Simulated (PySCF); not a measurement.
# C3H6ClIn (SMILES C=[CH][In]([CH3])[Cl]): levels of theory compared

Wanted: a comparison of 6 runs (HF/STO-3G, HF/3-21G, PBE0/STO-3G, PBE0/def2-SVP, TPSS/def2-SVPD, TPSS/def2-TZVP) of C3H6ClIn. The job is set up through a Python script.

The results are computed with PySCF 2.14.0.

1 further run of the same task is left out (set aside as unsound or not needed).

## (1) The structure to begin with

The species is C3H6ClIn (11 atoms), meant as a singlet with charge 0. As SMILES, `C=[CH][In]([CH3])[Cl]`. The shape comes from GFN2-xTB, which is rough for such elements, and wasn't checked as a minimum. This is one conformer, not always the lowest.

Bond lengths: C1–C2 1.319 Å, C2–In3 2.235 Å, In3–C4 2.246 Å, In3–Cl5 2.323 Å, C1–H6 1.084 Å, C1–H7 1.085 Å, C2–H8 1.084 Å, C4–H9 1.089 Å, C4–H10 1.089 Å, C4–H11 1.087 Å. Some angles: C1–C2–In3 119.9°, C2–In3–C4 135.1°, C2–In3–Cl5 112.4°, C4–In3–Cl5 112.5°, C1–C2–H8 121.4°, In3–C2–H8 118.7°, C2–C1–H6 121.5°, C2–C1–H7 122.6°, In3–C4–H9 108.9°, In3–C4–H10 106.3°.

## (2) Energy and forces at HF/STO-3G (run 1)

File run.py:

```python
from pyscf import gto, scf

system = gto.M(
    atom='''
C      0.014210     2.565890     0.676420
C      0.297790     1.317290     0.994130
In    -0.110330    -0.323360    -0.466960
C      0.030980    -2.564730    -0.421160
Cl    -0.861830     0.479920    -2.512590
H     -0.414150     2.821900    -0.285750
H      0.193720     3.396100     1.351290
H      0.723730     1.062720     1.957720
H     -0.901310    -2.968560    -0.029350
H      0.162830    -2.884390    -1.453330
H      0.864350    -2.902780     0.189580
''',
    max_memory=1860,
    spin=0,
    verbose=4,
    basis='sto-3g',
)

mf = scf.RHF(system)
mf.conv_tol = 1e-10
mf.kernel()
if not mf.converged:
    mf = mf.newton().run(mf.mo_coeff, mf.mo_occ)

etot = mf.e_tot
print('Final energy', etot)
grad = mf.nuc_grad_method().kernel()
mf.analyze()
```

Launch:

```console
OMP_NUM_THREADS=1 python run.py
```

Standard output:

```text
PySCF version 2.14.0

[... 67 lines left out ...]
converged SCF energy = -6253.2208437674
[... 21 lines left out ...]
MO #1   energy= -986.90369908945   occ= 2
[... 7 lines left out ...]
MO #9   energy= -24.7439576176581  occ= 2
[... 7 lines left out ...]
MO #17  energy= -10.985118541422   occ= 2
[... 7 lines left out ...]
MO #25  energy= -3.08679494642137  occ= 2
[... 7 lines left out ...]
MO #33  energy= -0.588896538079156 occ= 2
[... 7 lines left out ...]
MO #41  energy= -0.35837705231115  occ= 2
[... 7 lines left out ...]
MO #49  energy= 0.398577124257314  occ= 0
[... 7 lines left out ...]
MO #57  energy= 1.03377565122718   occ= 0
[... 71 lines left out ...]
Dipole moment(X, Y, Z, Debye):  1.14162, -1.38778,  3.07617
```

It took 3.9 s on 1 thread of AMD EPYC 9R45 (Zen 5), shared host; peak memory 0.13 GiB.

## (3) Energy and forces at HF/3-21G (run 2)

File input.py:

```python
from pyscf import gto

molecule = gto.Mole()
molecule.atom = [
    ('C', (0.014210, 2.565890, 0.676420)),
    ('C', (0.297790, 1.317290, 0.994130)),
    ('In', (-0.110330, -0.323360, -0.466960)),
    ('C', (0.030980, -2.564730, -0.421160)),
    ('Cl', (-0.861830, 0.479920, -2.512590)),
    ('H', (-0.414150, 2.821900, -0.285750)),
    ('H', (0.193720, 3.396100, 1.351290)),
    ('H', (0.723730, 1.062720, 1.957720)),
    ('H', (-0.901310, -2.968560, -0.029350)),
    ('H', (0.162830, -2.884390, -1.453330)),
    ('H', (0.864350, -2.902780, 0.189580)),
]
molecule.basis = '3-21g'
molecule.charge = 0
molecule.max_memory = 1860
molecule.verbose = 3
molecule.build()

calc0 = molecule.RHF()
calc0.conv_tol = 1e-10
calc0.kernel()
if not calc0.converged:
    calc0 = calc0.newton().run(calc0.mo_coeff, calc0.mo_occ)

etot = calc0.e_tot
print('Final energy', etot)
grad = calc0.nuc_grad_method().kernel()
calc0.analyze()
```

Launch:

```console
OMP_NUM_THREADS=1 python input.py
```

Standard output:

```text
converged SCF energy = -6288.52963745986
[... 12 lines left out ...]
MO #3   energy= -138.13364469502   occ= 2
[... 9 lines left out ...]
MO #13  energy= -17.522652768625   occ= 2
[... 9 lines left out ...]
MO #23  energy= -5.02436990512961  occ= 2
[... 9 lines left out ...]
MO #33  energy= -1.02327746046259  occ= 2
[... 9 lines left out ...]
MO #43  energy= -0.414080613295012 occ= 2
[... 9 lines left out ...]
MO #53  energy= 0.290992503933507  occ= 0
[... 9 lines left out ...]
MO #63  energy= 0.84800198883517   occ= 0
[... 9 lines left out ...]
MO #73  energy= 1.14638230046029   occ= 0
[... 9 lines left out ...]
MO #83  energy= 1.99927743302733   occ= 0
[... 12 lines left out ...]
Dipole moment(X, Y, Z, Debye):  1.29049, -1.22919,  3.65069
```

It took 3.9 s on 1 thread of AMD EPYC 9R45 (Zen 5), shared host; peak memory 0.17 GiB.

Runs 3 to 5 aren't shown in full; the table further down has their settings and results.

## (4) Energy and forces at TPSS/def2-TZVP (core potential) (run 6)

File run.py:

```python
# C=[CH][In]([CH3])[Cl]
import pyscf.grad
from pyscf import gto, dft

molecule = gto.Mole()
molecule.atom = '''
C      0.026853     4.848829     1.278249
C      0.562742     2.489317     1.878633
In    -0.208493    -0.611062    -0.882427
C      0.058544    -4.846637    -0.795877
Cl    -1.628623     0.906917    -4.748107
H     -0.782630     5.332618    -0.539989
H      0.366078     6.417699     2.553568
H      1.367651     2.008250     3.699555
H     -1.703229    -5.609765    -0.055463
H      0.307704    -5.450707    -2.746396
H      1.633385    -5.485459     0.358254
'''
molecule.charge = 0
molecule.max_memory = 1860
molecule.ecp = {'In': 'def2-svp'}
molecule.spin = 0
molecule.verbose = 3
molecule.unit = 'bohr'
molecule.basis = 'def2-tzvp'
molecule.build()

myscf = dft.RKS(molecule, xc='tpss')
myscf.conv_tol = 1e-10
myscf.grids.level = 5
myscf.kernel()
if not myscf.converged:
    myscf = myscf.newton().run(myscf.mo_coeff, myscf.mo_occ)

etot = myscf.e_tot
print(f'total energy: {etot:.8f} hartree')
grad = myscf.Gradients().kernel()
myscf.analyze()
```

Launch:

```console
OMP_NUM_THREADS=1 python run.py
```

Standard output:

```text
converged SCF energy = -768.308603619394
[... 17 lines left out ...]
MO #8   energy= -6.97199170116659  occ= 2
[... 25 lines left out ...]
MO #34  energy= -0.0146493483763602 occ= 0
[... 25 lines left out ...]
MO #60  energy= 0.342052152069083  occ= 0
[... 25 lines left out ...]
MO #86  energy= 0.778436377169821  occ= 0
[... 25 lines left out ...]
MO #112 energy= 1.47735885505708   occ= 0
[... 25 lines left out ...]
MO #138 energy= 2.0939098283418    occ= 0
[... 25 lines left out ...]
MO #164 energy= 2.69073543162219   occ= 0
[... 25 lines left out ...]
MO #190 energy= 3.54815393010561   occ= 0
[... 25 lines left out ...]
MO #216 energy= 125.198719881593   occ= 0
[... 1 line left out ...]
WARN: Weak orthogonality for localized orbitals 1.5453278632660332e-09

 ** Mulliken atomic charges  **
charge of    0C =     -0.23072
charge of    1C =     -0.76097
charge of    2In =      2.03409
charge of    3C =     -0.92397
charge of    4Cl =     -0.81580
charge of    5H =      0.12183
charge of    6H =      0.11200
charge of    7H =      0.11149
charge of    8H =      0.11763
charge of    9H =      0.11808
charge of   10H =      0.11634
Dipole moment(X, Y, Z, Debye):  0.94375, -0.92643,  2.63514
```

Run time: 3.4 min. Hardware: 1 thread of AMD EPYC 9R45 (Zen 5), shared host; peak memory 1.8 GiB.

## (5) All runs side by side

```
run                            level  integration grid  core potential   energy (Eh)  dipole moment (D)  HOMO energy (eV)  LUMO energy (eV)  wall time
  1                        HF/STO-3G                 –               –  -6253.220844               3.56             -8.15              5.08      3.9 s
  2                         HF/3-21G                 –               –  -6288.529637               4.06            -10.12              1.19      3.9 s
  3                      PBE0/STO-3G                 5               –  -6256.068310               3.11             -5.00              1.40       11 s
  4   PBE0/def2-SVP (core potential)                 5        def2-svp   -767.740482               2.83             -7.37             -1.41       25 s
  5  TPSS/def2-SVPD (core potential)                 5        def2-svp   -768.026188               3.08             -6.45             -2.19       78 s
  6  TPSS/def2-TZVP (core potential)                 5        def2-svp   -768.308604               2.95             -6.37             -2.12    3.4 min
```

## (6) Outcome

| quantity | value |
| --- | --- |
| run 6: total energy | -768.30860 Eh |
| run 6: dipole moment | 2.95 D |
| run 6: HOMO energy | -6.37 eV |
| run 6: LUMO energy | -2.12 eV |
| run 6: HOMO–LUMO gap | 4.25 eV |
| run 6: largest force on an atom | 1.585 eV/Å |

**Reading.** The dipole moment (its size) runs from 2.83 D (PBE0/def2-SVP) to 4.06 D (HF/3-21G). The two ends differ in method and basis and core potential. The HOMO–LUMO gap runs from 4.25 eV (TPSS/def2-TZVP) to 13.23 eV (HF/STO-3G). Totals of different functionals can't be ranked against each other. Some runs of one species differ in core potentials or relativity; totals across that change don't compare. In runs 1, 3 the basis is minimal, so the values are rough. In runs 1, 2, 3 relativity is left out where basis or elements ask for it. All runs together took 5.5 min, the longest 3.4 min.
